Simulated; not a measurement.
# Cd: a trial structure relaxed, part 3 of 3

Aim: relax Cd from this start, Hg type (P2_1/c, No. 14), and see where it ends.

DFT PBE, scalar-relativistic, plane waves, PAW. The steps go on from the part before.

### 4 Second relaxation

Contents of input.yaml:

```yaml
crystal:
  lattice:
    - [5.2081681121, 0.0, -0.3412543517]
    - [0.0, 5.6761488566, 0.0]
    - [-2.6735906664, 0.0, 4.9070347957]
  atoms:
    - { symbol: Cd, position: [0.0, 0.0, 0.0] }
    - { symbol: Cd, position: [0.0, 0.5, 0.5] }
    - { symbol: Cd, position: [0.3333413727, 0.4998434304, 0.166678536] }
    - { symbol: Cd, position: [0.6666586273, 0.9998434304, 0.333321464] }
    - { symbol: Cd, position: [0.6666586273, 0.5001565696, 0.833321464] }
    - { symbol: Cd, position: [0.3333413727, 0.0001565696, 0.666678536] }
basis:
  ecutwfc: 420
kpoints:
  mp_grid: { grid: [8, 8, 8] }
hamiltonian:
  xc: pbe
scf:
  occupations: { method: gaussian, width: 0.1 }
output:
  forces: true
  stress: true
  eigenvalues: true
relax:
  adjacent_minimum: "off"
  f_tol: 0.01
  max_steps: 80
  cell: { stress_tol: 0.05 }
```

What it wrote, shortened:

```text
Warning: RAYON_NUM_THREADS=4 ignored (pool sized by the plan → 4); use --threads N
[...]
Pseudopotentials: kind: paw
Pseudopotential: Cd, paw, valence charge 20, recommended cutoff 420 eV (normal), Cd.paw
Functional definition: PBE
[...]
Crystal: 6 atoms, lattice volume = 139.885 Å³
Basis set: ecut = 420 eV, 2733 PW (Γ), exchange–correlation on 72×80×80 points (8 copies of the dense FFT grid, shifted against one another)
[...]
    - [0.0, 5.6761488566, 0.0]
    - [-2.6735906664, 0.0, 4.9070347957]
  atoms:
    - { symbol: Cd, position: [0.0, 0.0, 0.0] }
    - { symbol: Cd, position: [0.0, 0.5000000000000001, 0.5000000000000001] }
    - { symbol: Cd, position: [0.3333413727, 0.49984343040000007, 0.16667853600000002] }
    - { symbol: Cd, position: [0.6666586273, 0.9998434304000001, 0.33332146400000007] }
    - { symbol: Cd, position: [0.6666586273000001, 0.5001565696000001, 0.8333214640000001] }
    - { symbol: Cd, position: [0.3333413727000001, 0.00015656960000000003, 0.6666785360000003] }
```

Run time: 45 s. Hardware: 4 threads of an Arm CPU, shared host; peak memory 1.3 GiB.

The steps of the relaxation:

```csv
step,energy from step 1 (eV/cell),largest force component (eV/Å),pressure (GPa),volume (Å³)
1,0.0000,0.0003,-0.02,139.88
2,0.0000,0.0003,-0.02,139.88
```

Step 1 is the start. Step 2 repeats the geometry before it on a plane-wave basis chosen anew for that cell, so its energy need not be comparable with the rows above.

|  | before | after | change |
| --- | --- | --- | --- |
| a (Å) | 5.219 | 5.219 | 0.0 % |
| b (Å) | 5.676 | 5.676 | 0.0 % |
| c (Å) | 5.588 | 5.588 | 0.0 % |
| volume (Å³/atom) | 23.31 | 23.31 | 0.0 % |
| shortest distance (Å) | 2.940 | 2.940 | 0.0 % |
| space group (0.01 Å) | Fmmm | Fmmm | same |

### 5 Results

This closing draws on all 3 parts. Changes of volume or cell count from the first structure of part 1.

| quantity | value |
| --- | --- |
| cell (conventional) | a = 2.940 Å, b = 5.588 Å, c = 5.676 Å, α = 90.00°, β = 90.00°, γ = 90.00° |
| space group | Fmmm (No. 69) |
| volume | 23.31 Å³/atom |
| gap on the mesh | none (metal) |

What this shows: The structure ended in another space group than at the start: P2_1/c to Fmmm.
